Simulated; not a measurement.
# RbCrCl3: one candidate structure

Aim: relax RbCrCl3 from this start, tetragonal perovskite type (P4mm, No. 99), and see where it ends.

Computed with an electronic-structure code (DFT PBE, scalar-relativistic, plane waves, PAW, unless a step's input says otherwise).

### Step 1. The starting structure

The structure is tetragonal, space group P4mm (No. 99). Conventional cell: a = 5.001 Å, b = 5.001 Å, c = 5.064 Å, α = 90.00°, β = 90.00°, γ = 90.00°. Rb (site symmetry 4mm) is surrounded by 12 Cl at 3.50 to 3.61 Å. Around Cr (site symmetry 4mm) lie 5 Cl at 2.33 to 2.51 Å. Around Cl (site symmetry 4mm) lie 1 Cr at 2.33 Å. Cl (site symmetry 2mm) is surrounded by 2 Cr at 2.51 Å and 4 Rb at 3.50 to 3.61 Å.

As a file:

```cif
data_structure
_symmetry_space_group_name_H-M 'P 1'
_symmetry_Int_Tables_number 1
_cell_length_a 5.0010
_cell_length_b 5.0010
_cell_length_c 5.0637
_cell_angle_alpha 90.000
_cell_angle_beta 90.000
_cell_angle_gamma 90.000
_cell_volume 126.64
loop_
_atom_site_label
_atom_site_type_symbol
_atom_site_fract_x
_atom_site_fract_y
_atom_site_fract_z
_atom_site_occupancy
Rb1 Rb 0.00000 0.00000 0.00000 1
Cr1 Cr 0.50000 0.50000 0.51500 1
Cl1 Cl 0.50000 0.50000 0.97500 1
Cl2 Cl 0.00000 0.50000 0.48500 1
Cl3 Cl 0.50000 0.00000 0.48500 1
```

### Step 2. Quick check of gap, pressure and forces

File input.yaml:

```yaml
crystal:
  lattice:
    - [5.0009947774, 0.0, 0.0]
    - [0.0, 5.0009947774, 0.0]
    - [0.0, 0.0, 5.0636638849]
  atoms:
    - { symbol: Rb, position: [0.0, 0.0, 0.0] }
    - { symbol: Cr, position: [0.5, 0.5, 0.515], spin: 3.0 }
    - { symbol: Cl, position: [0.5, 0.5, 0.975] }
    - { symbol: Cl, position: [0.0, 0.5, 0.485] }
    - { symbol: Cl, position: [0.5, 0.0, 0.485] }
basis:
  ecutwfc: 420
kpoints:
  mp_grid: { grid: [4, 4, 4] }
hamiltonian:
  xc: pbe
scf:
  occupations: { method: gaussian, width: 0.1 }
  lower_state_search: "off"
output:
  forces: true
  stress: true
  eigenvalues: true
  populations: true
magnetization:
  spin_polarized: true
```

Run with:

```sh
> dft run input.yaml --threads 1 --pin off --max-ram 2560MiB --backend cpu --events-out ev --progress --plain --runs-dir out
```

The program printed, cut to the lines that bear on the results:

```text
[...]
SCF converged after 13 iterations
an eigenvalue changed by more than its tolerance at an iteration that met the thresholds in force, so the SCF went on 1 time: the last check found none over its tolerance
Magnetization: 4.0000 μB (24.0000 up, 20.0000 down)
Absolute magnetization: 4.1487 μB (∫|ρ↑−ρ↓|, with the PAW one-centre terms)
Spin contamination: 0.0318 ħ² per cell (⟨S²⟩ above its minimum at these occupations)
Per-site moments (μB) at R_I (Å): [(0.001819717363483915, 1.445741528974966), (3.3504586574755524, 0.960830222159775), (0.01278648951610278, 0.960830222159775), (0.008476864697415239, 1.0333568624462817), (0.008476864697415369, 1.0333568624462817)]
[...]
  atom   2  Cr     0.00000000     0.00000000    -0.75237362
  atom   3  Cl     0.00000000     0.00000000     0.76322823
  atom   4  Cl     0.00000000     0.00000000     0.01350282
  atom   5  Cl    -0.00000000     0.00000000     0.01350282
[...]
--- Stress (GPa, compression-positive) ---
        0.060876       0.000000      -0.000000
        0.000000       0.060876       0.000000
       -0.000000       0.000000       1.206072
  P = ⅓ Tr σ = 0.4426 GPa (4.426 kbar)
--- Band table (eV; the first three rows and the last of 36) ---
[...]
--- Löwdin populations: 5 sites ---
  site symbol       q [e]    m [muB]
     0     Rb      8.2428     0.0119
     1     Cr     13.1173     3.8464
     2     Cl      7.4817     0.0310
     3     Cl      7.4862     0.0181
     4     Cl      7.4862     0.0181
  spilling = 0.004222 (of n_electrons = 44.000000)
```

Wall time 23 s (1 thread of Oxide Virtual Turin-like (Zen 5), shared host); peak memory 0.45 GiB.

Site by site:

```
atom  moment in the atom's sphere (μB)  Löwdin electrons
 Rb1                              0.00              8.24
 Cr2                              3.35             13.12
 Cl3                              0.01              7.48
 Cl4                              0.01              7.49
 Cl5                              0.01              7.49
```

The Löwdin counts miss 0.19 of the 44 electrons, which the atomic orbitals do not span, so they are no charges.

The probe gives pressure 0.4 GPa, largest force 0.76 eV/Å, gap on this mesh none (metal). Stress or forces are large, so a loose relaxation on a coarse mesh comes first.

[end of part 1 of 4]
